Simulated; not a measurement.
# Ga2PN (ordered alloy on rocksalt lattice): optics runs under varied settings

Aim: run 3 optics inputs for Ga2PN (ordered alloy on rocksalt lattice) as typed, and read from each log whether it ends well.

Method: plane waves, PAW; the settings change from run to run, as each input shows.

2 further runs of the same task are left out: 2 that didn't finish. Runs told in other sessions of the task aren't counted.

### 1 The structure to begin with

It takes space group P4/mmm (No. 123, tetragonal). The conventional cell has a = 3.352 Å, b = 3.352 Å, c = 4.733 Å, α = 90.00°, β = 90.00°, γ = 90.00°. Around N (site symmetry 4/mmm) lie 6 Ga at 2.37 Å. Around Ga (site symmetry 4/mmm) lie 2 N at 2.37 Å and 4 P at 2.37 Å. P (site symmetry 4/mmm) has 6 Ga at 2.37 Å in its first shell of neighbours. Ga (site symmetry 4/mmm) is surrounded by 2 P at 2.37 Å and 4 N at 2.37 Å.

Structure file:

```
N Ga P
1.0
     3.35209    0.00000    0.00000
     0.00000    3.35209    0.00000
     0.00000    0.00000    4.73268
N Ga P
1 2 1
Direct
  0.00000 0.00000 0.00000
  0.00000 0.00000 0.50000
  0.50000 0.50000 0.00000
  0.50000 0.50000 0.50000
```

Cell and atoms come from an earlier r2SCAN relaxation.

For scale, an earlier run with the standard settings (PBE, 6×6×4, gaussian width 0.1 eV, scissors 0 eV) gave tallest peak of ε₂: 51.0 at 0.25 eV.

### 2 Try 1

input.yaml reads:

```yaml
crystal:
  lattice:
    - [3.3520943029, 0.0, 0.0]
    - [0.0, 3.3520943029, 0.0]
    - [0.0, 0.0, 4.7326784155]
  atoms:
    - { symbol: "N", position: [0.0, 0.0, 0.0] }
    - { symbol: Ga, position: [0.0, 0.0, 0.5] }
    - { symbol: P, position: [0.5, 0.5, 0.5] }
    - { symbol: Ga, position: [0.5, 0.5, 0.0] }
kpoints:
  mp_grid: { grid: [1, 1, 1] }
hamiltonian:
  xc: pbesol
scf:
  occupations: { method: fermi_dirac, width: 0.02 }
output:
  optics:
    e_range: [2, 20]
    de: 0.2
    sigma: 0.05
    scissors: 0
    scheme: fermi_dirac
    drude_damping: 0.2
    bands: { spectra_wanted_up_to: 20 }
  write_density: true
  write_potential: true
  elf: true
  volumetric_format: npy
```

On the command line:

```bash
dft run input.yaml --threads 4 --pin off --max-ram 3686MiB --backend cpu --events-out ev --progress --plain --runs-dir out
```

The program printed:

```text
Warning: RAYON_NUM_THREADS=4 ignored (pool sized by the plan → 4); use --threads N
Engine: dft, aarch64-unknown-linux-gnu
Pseudopotentials: kind: paw
Pseudopotential: N, paw, valence charge 5, recommended cutoff 420 eV (normal), N.paw
Pseudopotential: Ga, paw, valence charge 13, recommended cutoff 420 eV (normal), Ga.paw
Pseudopotential: P, paw, valence charge 5, recommended cutoff 420 eV (normal), P.paw
Functional definition: PBEsol
  exchange = pbesol_x
  correlation = pbesol_c
Crystal: 4 atoms, lattice volume = 53.179 Å³
Basis set: ecut = 420 eV, 1055 PW (Γ)
Bands: 22, of which v1, the nominal top of the filled ones, is band 18 counted from 1 (17 counted from 0)
Symmetry: 16 space group operations
Space group: P4/mmm (ITA 123), of the structure as read, at distance tolerance 3.8e-5 Å
k-points: 1
Non-local potential: N, projectors of the file, l = 0: 2, l = 1: 2, l = 2: 1
Non-local potential: Ga, projectors of the file, l = 0: 2, l = 1: 2, l = 2: 3, l = 3: 1
Non-local potential: P, projectors of the file, l = 0: 2, l = 1: 2, l = 2: 2
PAW form: soft (Blöchl's): semilocal exchange-correlation on the pseudo side does not see the compensation charge
PAW frozen core: N, regenerated for the run's functional, and the local potential with it (the file was generated under x = pbe(κ = 0.804, μ = 0.2195149727645171), c = pbe(β = 0.06672455060314922))
PAW frozen core: Ga, regenerated for the run's functional, and the local potential with it (the file was generated under x = pbe(κ = 0.804, μ = 0.2195149727645171), c = pbe(β = 0.06672455060314922))
PAW frozen core: P, regenerated for the run's functional, and the local potential with it (the file was generated under x = pbe(κ = 0.804, μ = 0.2195149727645171), c = pbe(β = 0.06672455060314922))
PAW one-centre angular grid: N, 110 points (default); XC on 64 Gauss nodes
PAW one-centre angular grid: Ga, 590 points (default); XC on 64 Gauss nodes
PAW one-centre angular grid: P, 110 points (default); XC on 64 Gauss nodes
Initial density: superposition of atomic densities (neutral atoms: chi_scale 0, normalization atom), corrected by the library's trained network
Initial wavefunctions: pseudopotential atomic-orbital guess
Functional: x = pbesol(κ = 0.804, μ = 0.12345679012345678), c = pbesol(β = 0.046)
SCF iter   1: F=—  HF=-8595.500498 eV  |F-HF|=—  |Δ(HF+E_count)|=         —  Δρ=3.94e-2  dr2=6.97e-1  ethr=1.77e-3  ⟨swp⟩=11.0  Hψ=99  notcnv=0
preconditioner: auto → none  [insulator: Δε(μ)=2.289 eV  Ē_g=14.886 eV  σ=0.020 eV  W_gap=0.59  n_scr=14 (ndim 8)  ℏωp=30.6 eV  f_vac=0.000  D(μ)=63.50/eV (n_scr^D=2838)  ε∞_Penn≈5.2]
SCF iter   2: F=—  HF=-8595.494276 eV  |F-HF|=—  |Δ(HF+E_count)|=   6.22e-3  Δρ=8.83e-2  dr2=1.73e0  ethr=1.77e-3  ⟨swp⟩=3.0  Hψ=51  notcnv=0  recentre
SCF iter   3: F=—  HF=-8595.461722 eV  |F-HF|=—  |Δ(HF+E_count)|=   3.26e-2  Δρ=4.87e-2  dr2=7.19e-1  ethr=1.77e-3  ⟨swp⟩=3.0  Hψ=42  notcnv=0
SCF iter   4: F=—  HF=-8595.382495 eV  |F-HF|=—  |Δ(HF+E_count)|=   7.92e-2  Δρ=3.45e-2  dr2=3.03e-1  ethr=1.77e-3  ⟨swp⟩=2.0  Hψ=33  notcnv=0
SCF iter   5: F=—  HF=-8595.438053 eV  |F-HF|=—  |Δ(HF+E_count)|=   5.56e-2  Δρ=7.17e-2  dr2=1.22e0  ethr=8.42e-4  ⟨swp⟩=2.0  Hψ=23  notcnv=0  recentre
SCF iter   6: F=—  HF=-8595.367594 eV  |F-HF|=—  |Δ(HF+E_count)|=   7.05e-2  Δρ=6.55e-3  dr2=1.04e-2  ethr=8.42e-4  ⟨swp⟩=2.0  Hψ=23  notcnv=0
SCF iter   7: F=—  HF=-8595.367296 eV  |F-HF|=—  |Δ(HF+E_count)|=   2.98e-4  Δρ=4.73e-3  dr2=5.36e-3  ethr=2.90e-5  ⟨swp⟩=2.0  Hψ=28  notcnv=0
SCF iter   8: F=—  HF=-8595.367301 eV  |F-HF|=—  |Δ(HF+E_count)|=   5.28e-6  Δρ=4.90e-3  dr2=5.67e-3  ethr=1.49e-5  ⟨swp⟩=1.0  Hψ=22  notcnv=0
SCF iter   9: F=—  HF=-8595.367106 eV  |F-HF|=—  |Δ(HF+E_count)|=   1.95e-4  Δρ=1.17e-3  dr2=3.25e-4  ethr=1.49e-5  ⟨swp⟩=1.0  Hψ=22  notcnv=0
SCF iter  10: F=—  HF=-8595.367092 eV  |F-HF|=—  |Δ(HF+E_count)|=   1.46e-5  Δρ=1.56e-4  dr2=5.91e-6  ethr=9.02e-7  ⟨swp⟩=1.0  Hψ=22  notcnv=0
SCF iter  11: F=—  HF=-8595.367103 eV  |F-HF|=—  |Δ(HF+E_count)|=   1.17e-5  Δρ=3.35e-5  dr2=2.79e-7  ethr=1.64e-8  ⟨swp⟩=2.0  Hψ=23  notcnv=0
SCF iter  12: F=—  HF=-8595.367094 eV  |F-HF|=—  |Δ(HF+E_count)|=   9.44e-6  Δρ=1.34e-6  dr2=5.40e-10  ethr=7.74e-10  ⟨swp⟩=2.0  Hψ=23  notcnv=0
SCF iter  13: F=—  HF=-8595.367094 eV  |F-HF|=—  |Δ(HF+E_count)|=  3.40e-10  Δρ=2.84e-7  dr2=3.91e-11  ethr=1.50e-12  ⟨swp⟩=2.0  Hψ=39  notcnv=0
SCF iter  14: F=-8595.367094 eV  HF=-8595.367094 eV  |F-HF|=3.64e-12  |Δ(HF+E_count)|=  1.82e-11  Δρ=1.40e-7  dr2=6.28e-12  ethr=1.00e-12  ⟨swp⟩=4.0  Hψ=73  notcnv=0
SCF 1 converged in 14 iterations: F = -8595.367094 eV  dr2 = 6.28e-12
NSCF: frozen V_eff on 1 k-points
Optics k sum: 0 of 1 k-points
[...]
WARN: output.optics: on 74 of the rows wanted, those up to 20.000 eV, the energy-loss function is not bounded in the bands left out, and is left empty along some axis. In full: what the bands over the 38 summed would add to eps1, eps2 and the energy-loss function is held between a lower and an upper bound (11 Lanczos steps). eps1, eps2 and their loss function (loss_summed_bands) are given on every row as the summed bands alone make them. Along an axis, on a row where the two bounds hold the loss function to about 1 % of the greater of itself and 0.5 % of |1/eps|, its cell (loss_completed) is given, with the completed eps1 and eps2 that it is formed of (a cell that is left empty reads nan in the table and null in the record). The two bounds hold it so along every axis on 17 of the 91 rows up to 20.000 eV; on the other 74, the lowest at 5.400 eV, those cells are left empty along some axis; the steps ended with no row wanted left that a further step could bound, as where the summed bands' own error is too great, or, of a sum inside the cells of its k-points, where these part, or are assumed to part, too far in what the bands left out add (a denser output.optics.nscf_kmesh narrows that). The run works to bound the rows up to 20.000 eV and no higher ones: a peak of the loss function over that energy may be left empty with no warning. To have the run work for it, set output.optics.bands.spectra_wanted_up_to to a higher energy. perfect_screening_sum, loss_f_sum_n_eff and, beside carriers, perfect_screening_limit are those of loss_summed_bands: over the bounded function the two sums would run over rows that are not all bounded, and lack what the bands left out lay past the top of the energy grid. Bounded is said of the bands left out alone, which are those that the basis at basis.ecutwfc holds: it says nothing of that cutoff, of the k-point mesh, of what the sum inside its cells errs by (eps2_relative_error), of the factors of all_electron_strengths, nor of how far the SCF is converged. The bands left out are taken at the k-points, and what their mean over the points' cells stands off that by is in neither bound: what is assumed of it, which the test of a row counts in, is 0.48 % of |eps| at the most among the values given; a lone k-point or star has no spread of its own, and two or three are taken to part by no less than one; an output.optics.nscf_kmesh whose points fall into four stars or more gives its own (unshifted, two points a side of a simple cubic cell, which gave two of 64 atoms their empty rows back, and three of a face- or body-centred one)
SCF converged after 14 iterations
Free energy (F): -8595.367094 eV
Harris-Foulkes:  -8595.367094 eV  (|F-HF|=3.64e-12)
Internal energy: -8595.290771 eV  (E = F + TS)
E sigma→0 (E₀):  -8595.328932 eV
Entropy (-TS):   -0.076323 eV (-19.081 meV/atom)
Fermi energy:    10.530784 eV
--- Per-component energies (eV) ---
  E_band       = 11.510287
  E_kinetic    = 446.058446
  E_local      = -3745.641317  (includes V_loc(G=0)·N_el)
  E_nonlocal   = 925.688992
  E_hartree    = 1739.818582
  E_xc         = -261.656560
  E_vxc        = -257.928019  (∫ρ·V_xc dr)
  E_paw        = -4567.535890  (= ΣΔE_a)
  E_vpaw       = -836.304925  (= ΣTr[D̂ρ^β])
  E_aug_tail   = -0.000023  (compensation charges beyond the density's cutoff)
  E_ewald      = -3133.823152
  E_core_change = 1.800151  (= ΣΔE_core)
  E_smearing   = -0.076323  (= −TS)
  E_closure    = -0.000000  (closes the sum)
  Σ components = -8595.367094   (vs F -8595.367094, Δ=0.00e0)
--- Band table (eV) ---
  k-point 0: bands = ["-4.9388", "-4.8125", "-4.7500", "-4.5952", "-4.5952", "-4.2536", "-3.3663", "-3.1651", "-3.0547", "-3.0263", "-3.0263", "-0.0683", "4.3354", "7.8805", "7.8805", "8.2774", "10.5160", "10.5160", "10.5188", "12.7891", "14.5430", "19.6913"]
```

It took 5.5 s on 4 threads of Arm Neoverse N1, shared host; peak memory 0.5 GiB.

From the head of optics.tsv:

```
# eps2_relative_error = 0.2169
# drude_weight_relative_error = 0.4576
# drude_damping_ev = 2e-1
# drude_plasma_energy_squared_ev2(xx yy zz xy xz yz) = 38.747030 38.747030 32.509896 0.000000 0.000000 0.000000
# drude_plasma_energy_ev(xx yy zz) = 6.224711 6.224711 5.701745
# f_sum_n_eff(xx yy zz) = 15.289707 15.289707 15.444099 of n_electrons = 36.000000
# n_bands = 38
# n_bands_set_by = photon_energy
# valid_up_to_ev = 20.447067
```

The dielectric function from optics.tsv (yy equals xx), one row in 3 (narrow peaks fall between the rows):

```csv
E (eV),ε₂ xx,ε₂ zz,ε₁ xx,ε₁ zz
2.00,12.80,16.69,16.28,20.53
2.60,22.69,21.55,16.96,11.29
3.20,29.87,19.24,-1.71,4.26
3.80,18.14,22.49,-5.59,5.13
4.40,12.18,16.97,-8.08,-10.17
5.00,7.60,9.37,-5.68,-7.01
5.60,6.49,6.53,-3.05,-4.78
6.20,6.60,6.04,-3.00,-2.89
6.80,5.81,5.39,-2.91,-1.96
7.40,6.51,6.43,-3.22,-3.39
8.00,4.83,5.60,-3.80,-3.16
8.60,3.47,4.38,-3.88,-4.11
9.20,2.54,3.02,-3.04,-3.75
9.80,2.24,2.03,-2.48,-2.85
10.40,2.06,2.09,-2.59,-2.25
11.00,1.33,1.77,-2.22,-1.96
11.60,1.08,1.58,-1.80,-1.91
12.20,1.00,1.18,-1.44,-2.07
12.80,0.91,0.75,-1.34,-1.65
13.40,0.68,0.52,-1.12,-1.28
14.00,0.58,0.48,-0.90,-0.94
14.60,0.49,0.42,-0.73,-0.73
15.20,0.42,0.39,-0.56,-0.56
15.80,0.37,0.36,-0.43,-0.40
16.40,0.33,0.37,-0.26,-0.27
17.00,0.33,0.37,-0.13,-0.15
17.60,0.33,0.35,-0.05,-0.08
18.20,0.32,0.34,0.04,0.03
18.80,0.33,0.38,0.12,0.11
19.40,0.35,0.38,0.18,0.12
20.00,0.39,0.45,0.25,0.22
```

Tallest peaks of ε₂ (mean of the periodic axes): 29.0 at 3.00 eV, 20.4 at 4.00 eV, 6.8 at 7.20 eV. The bands are partly filled, so the low end hangs on the mesh and the damping. The program's own estimate of the error of ε₂ is over 5 %, so the mesh doesn't settle this spectrum.

**Diagnosis.** No error, yet the numbers are spoiled by the input. The mesh is a single k point. Fix: use a mesh like that of the sound run.

### 3 Try 2

input.yaml, as its differences from that of step 2:

```diff
@@ -11,5 +11,5 @@
 kpoints:
-  mp_grid: { grid: [1, 1, 1] }
+  mp_grid: { grid: [4, 4, 4] }
 hamiltonian:
-  xc: pbesol
+  xc: pbe
 scf:
@@ -18,9 +18,9 @@
   optics:
-    e_range: [2, 20]
+    e_range: [0, 10]
     de: 0.2
-    sigma: 0.05
+    sigma: 0.15
     scissors: 0
-    scheme: fermi_dirac
-    drude_damping: 0.2
-    bands: { spectra_wanted_up_to: 20 }
+    scheme: gaussian
+    drude_damping: 0.1
+    bands: { spectra_wanted_up_to: 10 }
   write_density: true
```

On the command line:

```bash
dft run input.yaml --threads 4 --pin off --max-ram 3686MiB --backend cpu --events-out ev --progress --plain --runs-dir out
```

The program printed:

```text
Warning: RAYON_NUM_THREADS=4 ignored (pool sized by the plan → 4); use --threads N
[... 5 set-up lines as earlier in the session ...]
Functional definition: PBE
  parameter kappa = 0.804
  parameter beta = 0.06672455060314922
  exchange = pbe_x(kappa = kappa, mu = beta*pi^2/3)
  correlation = pbe_c(beta = beta)
Crystal: 4 atoms, lattice volume = 53.179 Å³
Basis set: ecut = 420 eV, 1055 PW (Γ)
Bands: 22, of which v1, the nominal top of the filled ones, is band 18 counted from 1 (17 counted from 0)
[... 2 set-up lines as earlier in the session ...]
k-points: 18 of 64
[... 9 set-up lines as earlier in the session ...]
Functional: x = pbe(κ = 0.804, μ = 0.2195149727645171), c = pbe(β = 0.06672455060314922)
SCF iter   1: F=—  HF=-8704.017991 eV  |F-HF|=—  |Δ(HF+E_count)|=         —  Δρ=7.48e-3  dr2=4.97e-2  ethr=1.77e-3  ⟨swp⟩=6.5  Hψ=1926  notcnv=0
preconditioner: auto → none  [insulator: Δε(μ)=0.068 eV  Ē_g=14.520 eV  σ=0.020 eV  W_gap=0.58  n_scr=14 (ndim 8)  ℏωp=30.6 eV  f_vac=0.000  D(μ)=1.80/eV (n_scr^D=14)  ε∞_Penn≈5.4]
SCF iter   2: F=—  HF=-8704.010536 eV  |F-HF|=—  |Δ(HF+E_count)|=   7.46e-3  Δρ=1.25e-3  dr2=7.44e-4  ethr=1.38e-4  ⟨swp⟩=2.2  Hψ=615  notcnv=0
SCF iter   3: F=—  HF=-8704.010426 eV  |F-HF|=—  |Δ(HF+E_count)|=   1.10e-4  Δρ=5.04e-4  dr2=9.65e-5  ethr=2.07e-6  ⟨swp⟩=2.0  Hψ=777  notcnv=0
SCF iter   4: F=—  HF=-8704.010426 eV  |F-HF|=—  |Δ(HF+E_count)|=   1.09e-7  Δρ=2.10e-4  dr2=1.54e-5  ethr=2.68e-7  ⟨swp⟩=2.0  Hψ=716  notcnv=0
SCF iter   5: F=—  HF=-8704.010431 eV  |F-HF|=—  |Δ(HF+E_count)|=   4.58e-6  Δρ=4.06e-5  dr2=3.61e-7  ethr=4.28e-8  ⟨swp⟩=2.0  Hψ=707  notcnv=0
SCF iter   6: F=—  HF=-8704.010436 eV  |F-HF|=—  |Δ(HF+E_count)|=   4.84e-6  Δρ=1.12e-5  dr2=7.75e-8  ethr=1.00e-9  ⟨swp⟩=2.0  Hψ=712  notcnv=0
SCF iter   7: F=—  HF=-8704.010436 eV  |F-HF|=—  |Δ(HF+E_count)|=   3.25e-8  Δρ=2.05e-6  dr2=5.44e-9  ethr=2.15e-10  ⟨swp⟩=2.0  Hψ=661  notcnv=0
SCF iter   8: F=—  HF=-8704.010436 eV  |F-HF|=—  |Δ(HF+E_count)|=  6.93e-10  Δρ=7.43e-7  dr2=3.34e-10  ethr=1.51e-11  ⟨swp⟩=2.0  Hψ=498  notcnv=0
SCF iter   9: F=—  HF=-8704.010436 eV  |F-HF|=—  |Δ(HF+E_count)|=  3.09e-11  Δρ=1.93e-7  dr2=1.86e-11  ethr=1.00e-12  ⟨swp⟩=2.5  Hψ=650  notcnv=0
SCF iter  10: F=-8704.010436 eV  HF=-8704.010436 eV  |F-HF|=0.00e0  |Δ(HF+E_count)|=  5.46e-12  Δρ=1.61e-8  dr2=2.09e-13  ethr=1.00e-12  ⟨swp⟩=3.8  Hψ=1198  notcnv=0
SCF 1 converged in 10 iterations: F = -8704.010436 eV  dr2 = 2.09e-13
NSCF: frozen V_eff on 18 k-points
Optics k sum: 0 of 18 k-points
[...]
output.optics: what the bands over the 35 summed would add to eps1, eps2 and the energy-loss function is held between a lower and an upper bound (7 Lanczos steps). eps1, eps2 and their loss function (loss_summed_bands) are given on every row as the summed bands alone make them. Along an axis, on a row where the two bounds hold the loss function to about 1 % of the greater of itself and 0.5 % of |1/eps|, its cell (loss_completed) is given, with the completed eps1 and eps2 that it is formed of (a cell that is left empty reads nan in the table and null in the record). The two bounds hold it so along every axis on all 50 rows up to 10.000 eV. The run works to bound the rows up to 10.000 eV and no higher ones: a peak of the loss function over that energy may be left empty with no warning. To have the run work for it, set output.optics.bands.spectra_wanted_up_to to a higher energy. perfect_screening_sum, loss_f_sum_n_eff and, beside carriers, perfect_screening_limit are those of loss_summed_bands: over the bounded function the two sums would run over rows that are not all bounded, and lack what the bands left out lay past the top of the energy grid. Bounded is said of the bands left out alone, which are those that the basis at basis.ecutwfc holds: it says nothing of that cutoff, of the k-point mesh, of what the sum inside its cells errs by (eps2_relative_error), of the factors of all_electron_strengths, nor of how far the SCF is converged. The bands left out are taken at the k-points, and what their mean over the points' cells stands off that by is in neither bound: the run's estimate of it, which the test of a row counts in, is 0.11 % of |eps| at the most among the values given; where the mean stood off by over 0.5 % the points' spread read 0.1 to 3 times that
SCF converged after 10 iterations
Free energy (F): -8704.010436 eV
Harris-Foulkes:  -8704.010436 eV  (|F-HF|=0.00e0)
Internal energy: -8704.005923 eV  (E = F + TS)
E sigma→0 (E₀):  -8704.008180 eV
Entropy (-TS):   -0.004513 eV (-1.128 meV/atom)
Fermi energy:    10.927183 eV
--- Per-component energies (eV) ---
  E_band       = 1.913440
  E_kinetic    = 430.962065
  E_local      = -3741.185614  (includes V_loc(G=0)·N_el)
  E_nonlocal   = 934.122735
  E_hartree    = 1743.799083
  E_xc         = -259.404091
  E_vxc        = -252.956290  (∫ρ·V_xc dr)
  E_paw        = -4678.476934  (= ΣΔE_a)
  E_vpaw       = -856.627609  (= ΣTr[D̂ρ^β])
  E_aug_tail   = -0.000015  (compensation charges beyond the density's cutoff)
  E_ewald      = -3133.823152
  E_smearing   = -0.004513  (= −TS)
  E_closure    = -0.000000  (closes the sum)
  Σ components = -8704.010436   (vs F -8704.010436, Δ=0.00e0)
--- Band table (eV; the first three rows and the last of 18) ---
  k-point 0: bands = ["-4.6083", "-4.2651", "-4.2344", "-4.1724", "-4.0788", "-4.0788", "-3.9563", "-3.7957", "-3.7645", "-3.7645", "-3.7022", "-0.0867", "4.3829", "7.9646", "7.9646", "8.1346", "10.5369", "10.5426", "10.5426", "12.8777", "14.7413", "19.7750"]
  k-point 1: bands = ["-4.5258", "-4.2636", "-4.2338", "-4.0742", "-4.0742", "-4.0258", "-3.8095", "-3.7969", "-3.7735", "-3.7735", "-3.7027", "-1.1195", "5.0964", "8.2733", "8.2733", "8.9883", "9.6985", "10.0951", "10.0951", "14.3969", "14.9159", "17.9398"]
  k-point 2: bands = ["-4.4342", "-4.2621", "-4.2332", "-4.0944", "-4.0694", "-4.0694", "-3.7981", "-3.7827", "-3.7827", "-3.7034", "-2.9647", "-2.4689", "5.6040", "8.5881", "8.9424", "8.9424", "9.2920", "9.2920", "11.7084", "13.4928", "15.1299", "18.0160"]
  k-point 17: bands = ["-4.6143", "-4.1423", "-4.1117", "-4.1117", "-4.0832", "-4.0743", "-3.9172", "-3.8233", "-3.8233", "-3.6630", "-0.9802", "1.4395", "4.9618", "4.9618", "5.2944", "5.3598", "6.6616", "6.6616", "12.4305", "15.8377", "16.8054", "16.8155"]
```

Run time: 16 s. Hardware: 4 threads of Arm Neoverse N1, shared host; peak memory 0.69 GiB.

From the head of optics.tsv:

```
# eps2_relative_error = 0.0073
# drude_weight_relative_error = 0.1617
# drude_damping_ev = 1e-1
# drude_plasma_energy_squared_ev2(xx yy zz xy xz yz) = 40.215432 40.215432 26.621825 0.000000 0.000000 0.000000
# drude_plasma_energy_ev(xx yy zz) = 6.341564 6.341564 5.159634
# f_sum_n_eff(xx yy zz) = 14.624428 14.624428 14.517657 of n_electrons = 36.000000
# n_bands = 35
# n_bands_set_by = photon_energy
# valid_up_to_ev = 14.103289
```

The dielectric function from optics.tsv (yy equals xx), one row in 4 (narrow peaks fall between the rows):

```
E (eV)   ε₂ xx   ε₂ zz    ε₁ xx    ε₁ zz
  0.20  473.61  293.07  -762.52  -493.03
  1.00    8.97    5.88   -29.81   -12.01
  1.80    6.49    9.08     8.46    14.69
  2.60   26.86   22.14    17.45    14.26
  3.40   23.54   20.36    -5.70     5.04
  4.20   13.77   21.75    -9.24    -9.54
  5.00    7.22    8.37    -5.88    -7.31
  5.80    6.64    5.26    -3.01    -3.77
  6.60    5.93    5.42    -3.08    -2.29
  7.40    6.15    7.15    -2.92    -2.42
  8.20    4.51    5.58    -3.87    -3.64
  9.00    2.63    3.23    -3.43    -4.00
  9.80    2.40    2.11    -2.52    -2.87
```

(Continued in part 2 of 2.)
